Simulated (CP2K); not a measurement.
# doublet CSO3F3 at 3 levels

Aim: a comparison of 3 runs (AM1, PM3, GFN1-xTB) of doublet CSO3F3. 

The calculation is run with CP2K 2026.2.

6 further runs of the same task are left out: 2 that didn't finish, 4 set aside as unsound or not needed.

## 1. Starting point

CSO3F3: 8 atoms, total charge 0, spin state doublet. SMILES of the parent species: `[O-]S(=O)(=O)C(F)(F)F`. The shape is that of a PBE0-D4/def2-TZVPD optimisation. That shape belongs to the parent species and isn't relaxed for this state.

Bond lengths: O1–S2 1.447 Å, S2–O3 1.447 Å, S2–O4 1.447 Å, S2–C5 1.853 Å, C5–F6 1.341 Å, C5–F7 1.341 Å, C5–F8 1.341 Å. Some angles: O1–S2–O3 115.5°, O1–S2–O4 115.5°, O1–S2–C5 102.4°, O3–S2–O4 115.5°, O3–S2–C5 102.4°, O4–S2–C5 102.4°, S2–C5–F6 111.9°, S2–C5–F7 111.9°, S2–C5–F8 111.9°, F6–C5–F7 106.9°.

## 2. A single-point energy at AM1 (run 1)

qs.inp

```
&GLOBAL
  PROJECT qs
  RUN_TYPE ENERGY
  PRINT_LEVEL MEDIUM
&END GLOBAL

&FORCE_EVAL
  METHOD QS
  &DFT
    CHARGE 0
    MULTIPLICITY 2
    UKS T
    &QS
      METHOD AM1
      EPS_DEFAULT 1.0E-10
      &SE
        &COULOMB
          CUTOFF [angstrom] 50
          RC_RANGE [angstrom] 0
        &END COULOMB
        &EXCHANGE
          CUTOFF [angstrom] 50
          RC_RANGE [angstrom] 0
        &END EXCHANGE
      &END SE
    &END QS
    &POISSON
      PERIODIC NONE
      POISSON_SOLVER ANALYTIC
    &END POISSON
    &SCF
      SCF_GUESS ATOMIC
      EPS_SCF 1.0E-07
      MAX_SCF 100
      ADDED_MOS 4
      &DIAGONALIZATION
        ALGORITHM STANDARD
      &END DIAGONALIZATION
      &MIXING
        METHOD DIRECT_P_MIXING
        ALPHA 0.4
      &END MIXING
    &END SCF
    &PRINT
      &MOMENTS
        PERIODIC F
        REFERENCE COM
        MAX_MOMENT 1
      &END MOMENTS
      &MO ON
        ENERGIES T
        OCCUPATION_NUMBERS T
        NDIGITS 6
        &EACH
          QS_SCF 0
        &END EACH
        ADD_LAST NUMERIC
      &END MO
      &HIRSHFELD OFF
      &END HIRSHFELD
    &END PRINT
  &END DFT
  &SUBSYS
    &CELL
      ABC [angstrom] 11.2 11.5 10.6
      PERIODIC NONE
    &END CELL
    &COORD
      UNIT bohr
      O     -0.8543830    -3.3898852     1.0102476
      S      0.9722641    -1.6161316     0.0148344
      O      3.0653436    -1.0257433     1.6713872
      O      1.6122198    -1.9394070    -2.6232989
      C     -0.8331236     1.3848669    -0.0127179
      F     -1.6144497     2.0401105     2.3079792
      F      0.5526126     3.3144662    -0.8969396
      F     -2.9004839     1.2317802    -1.4714919
    &END COORD
    &TOPOLOGY
      &CENTER_COORDINATES
      &END CENTER_COORDINATES
    &END TOPOLOGY
  &END SUBSYS
&END FORCE_EVAL
```

Run with:

```console
$ OMP_NUM_THREADS=1 cp2k.psmp qs.inp > qs.out
```

The program printed:

```text
CP2K| version string:                                       CP2K version 2026.2
[...]
 GLOBAL| Method name                                                        CP2K
[...]
 GLOBAL| Run type                                                         ENERGY
[...]
                             - Atoms:                                          8
[...]
                             - Spherical basis functions:                     32
[...]
 Number of electrons:                                                         25
[...]
     1 P_Mix/Diag. 0.40E+00    0.0     0.35911993       -92.6633383016 -9.27E+01
[...]
    21 DIIS/Diag.  0.32E-07    0.0     0.00000006      -100.5274186261 -6.82E-13
  *** SCF run converged in    21 steps ***
  Core-core repulsion energy [eV]:                           5950.56948819512581
  Core Hamiltonian energy [eV]:                             -4582.82461005425284
  Two-electron integral energy [eV]:                        -8206.47010896893335
  Electronic energy [eV]:                                   -8686.05966453871952
  Total energy [eV]:                                        -2735.49017634359370
  Atomic reference energy [eV]:                              2728.21377451154149
  Heat of formation [kcal/mol]:                              -167.79782578674588
[...]
 SE_DIPOLE| Moment [Debye]          2.01143911      -3.34350223       0.03070860
 SE_DIPOLE| Derivative [a.u.]       0.00000000       0.00000000       0.00000000
 ENERGY| Total FORCE_EVAL ( QS ) energy [hartree]           -100.527418626102190
[...]
```

Wall time 0.4 s (1 thread of Arm Neoverse V1, shared host); peak memory 0.14 GiB.

## 3. A single-point energy at PM3 (run 2)

gas.inp

```
&GLOBAL
  PROJECT gas
  RUN_TYPE ENERGY
  PRINT_LEVEL MEDIUM
&END GLOBAL

&FORCE_EVAL
  METHOD Quickstep
  &DFT
    MULTIPLICITY 2
    UNRESTRICTED_KOHN_SHAM T
    &QS
      METHOD PM3
      EPS_DEFAULT 1.0E-10
      &SE
        &COULOMB
          CUTOFF [angstrom] 50
          RC_RANGE [angstrom] 0
        &END COULOMB
        &EXCHANGE
          CUTOFF [angstrom] 50
          RC_RANGE [angstrom] 0
        &END EXCHANGE
      &END SE
    &END QS
    &POISSON
      PERIODIC NONE
      POISSON_SOLVER ANALYTIC
    &END POISSON
    &SCF
      SCF_GUESS ATOMIC
      EPS_SCF 1.0E-07
      MAX_SCF 150
      &DIAGONALIZATION
        ALGORITHM STANDARD
      &END DIAGONALIZATION
      &MIXING
        METHOD DIRECT_P_MIXING
        ALPHA 0.4
      &END MIXING
    &END SCF
    &PRINT
      &MOMENTS
        PERIODIC F
        REFERENCE COM
        MAX_MOMENT 1
      &END MOMENTS
      &MO ON
        ENERGIES T
        OCCUPATION_NUMBERS T
        NDIGITS 6
        &EACH
          QS_SCF 0
        &END EACH
        ADD_LAST NUMERIC
      &END MO
      &HIRSHFELD OFF
      &END HIRSHFELD
    &END PRINT
  &END DFT
  &SUBSYS
    &CELL
      ABC 13.2 13.5 12.6
      PERIODIC NONE
    &END CELL
    &COORD
      O      6.104260     4.976105     6.918030
      S      7.070880     5.914735     6.391280
      O      8.178490     6.227155     7.267890
      O      7.409530     5.743665     4.995240
      C      6.115510     7.502795     6.376700
      F      5.702050     7.849535     7.604760
      F      6.848810     8.523895     5.908790
      F      5.021510     7.421785     5.604750
    &END COORD
  &END SUBSYS
&END FORCE_EVAL
```

Run with:

```console
$ OMP_NUM_THREADS=1 cp2k.psmp gas.inp > gas.out
```

The program printed:

```text
CP2K| version string:                                       CP2K version 2026.2
[...]
 GLOBAL| Method name                                                        CP2K
[...]
 GLOBAL| Run type                                                         ENERGY
[...]
                             - Atoms:                                          8
[...]
                             - Spherical basis functions:                     32
[...]
 Number of electrons:                                                         25
[...]
     1 P_Mix/Diag. 0.40E+00    0.0     0.37660133       -84.9500666165 -8.50E+01
[...]
    27 DIIS/Diag.  0.67E-07    0.0     0.00000009       -91.9862965665 -1.42E-13
  *** SCF run converged in    27 steps ***
  Core-core repulsion energy [eV]:                           5644.98257026167266
  Core Hamiltonian energy [eV]:                             -4252.66847204125224
  Two-electron integral energy [eV]:                        -7790.77704726683987
  Electronic energy [eV]:                                   -8148.05699567467218
  Total energy [eV]:                                        -2503.07442541299952
  Atomic reference energy [eV]:                              2495.75726151154095
  Heat of formation [kcal/mol]:                              -168.73782151249904
[...]
 SE_DIPOLE| Moment [Debye]          1.29955875      -2.16022452       0.01989244
 SE_DIPOLE| Derivative [a.u.]       0.00000000       0.00000000       0.00000000
 ENERGY| Total FORCE_EVAL ( QS ) energy [hartree]            -91.986296566461107
[...]
```

Run time: 0.4 s. Hardware: 1 thread of Arm Neoverse V1, shared host; peak memory 0.13 GiB.

## 4. A single-point energy at GFN1-xTB (run 3)

calc.inp

```
&GLOBAL
   PROJECT calc
   RUN_TYPE ENERGY
   PRINT_LEVEL MEDIUM
&END
&FORCE_EVAL
   METHOD QUICKSTEP
   &DFT
      MULTIPLICITY 2
      UKS T
      &QS
         METHOD XTB
         EPS_DEFAULT 1.0E-10
         &XTB
            GFN_TYPE 1
            CHECK_ATOMIC_CHARGES F
         &END
      &END
      &POISSON
         PERIODIC NONE
         POISSON_SOLVER ANALYTIC
      &END
      &SCF
         SCF_GUESS ATOMIC
         EPS_SCF 1.0E-07
         MAX_SCF 40
         &OT
            MINIMIZER CG
            PRECONDITIONER FULL_SINGLE_INVERSE
         &END
         &OUTER_SCF
            EPS_SCF 1.0E-07
            MAX_SCF 10
         &END
      &END
      &PRINT
         &MOMENTS
            PERIODIC F
            REFERENCE COM
            MAX_MOMENT 1
         &END
         &MO_CUBES
            NLUMO 3
            NHOMO -1
            WRITE_CUBE F
         &END
         &HIRSHFELD OFF
         &END
      &END
   &END
   &SUBSYS
      &CELL
         ABC 15.2 15.5 14.6
         PERIODIC NONE
      &END
      &COORD
         O     -0.452120    -1.793850     0.534600
         S      0.514500    -0.855220     0.007850
         O      1.622110    -0.542800     0.884460
         O      0.853150    -1.026290    -1.388190
         C     -0.440870     0.732840    -0.006730
         F     -0.854330     1.079580     1.221330
         F      0.292430     1.753940    -0.474640
         F     -1.534870     0.651830    -0.778680
      &END
      &TOPOLOGY
         &CENTER_COORDINATES
         &END
      &END
   &END
&END
```

Run with:

```console
$ OMP_NUM_THREADS=1 cp2k.psmp -i calc.inp > calc.out 2>&1
```

The program printed:

```text
CP2K| version string:                                       CP2K version 2026.2
[...]
 GLOBAL| Method name                                                        CP2K
[...]
 GLOBAL| Run type                                                         ENERGY
[...]
                             - Atoms:                                          8
[...]
                             - Spherical basis functions:                     37
[...]
 Number of electrons:                                                         25
[...]
     1 OT CG       0.80E-01    0.0     0.20898779       -33.2010413243 -3.32E+01
[...]
     7 OT CG       0.18E+00    0.0     0.00000007       -35.1168193001 -1.98E-12
  *** SCF run converged in     7 steps ***
[...]
 TB_DIPOLE| Moment [Debye]         -1.54958748       2.57578340      -0.02363856
 TB_DIPOLE| Derivative [a.u.]       0.00000000       0.00000000       0.00000000
[...]
 ENERGY| Total FORCE_EVAL ( QS ) energy [hartree]            -35.116819300142964
[...]
```

It took 1.4 s on 1 thread of Arm Neoverse V1, shared host; peak memory 0.15 GiB.

## 5. The series

| run | level | iteration cap | cell | energy (Eh) | dipole moment (D) | HOMO energy (eV) | heat of formation (kcal/mol) | wall time |
| --- | --- | --- | --- | --- | --- | --- | --- | --- |
| 1 | AM1 | 100 | (11.2, 11.5, 10.6) | -100.527419 | 3.90 | -13.35 | -167.8 | 0.4 s |
| 2 | PM3 | 150 | (13.2, 13.5, 12.6) | -91.986297 | 2.52 | -12.55 | -168.7 | 0.4 s |
| 3 | GFN1-xTB | 40 | (15.2, 15.5, 14.6) | -35.116819 | 3.01 | -15.34 | – | 1.4 s |

## 6. Results

| quantity | value |
| --- | --- |
| run 3: total energy | -35.11682 Eh |
| run 3: dipole moment (from atomic charges alone) | 3.01 D |
| run 3: HOMO energy (highest over α and β) | -15.34 eV |
| run 3: dispersion energy | -7.45 kJ/mol |

**Reading.** The dipole moment (its size) runs from 2.52 D (PM3) to 3.90 D (AM1). Some of these are taken from atomic charges alone. Force-field and semi-empirical energies have zeros of their own, so their totals don't compare. All runs together took 2.2 s, the longest 1.4 s.
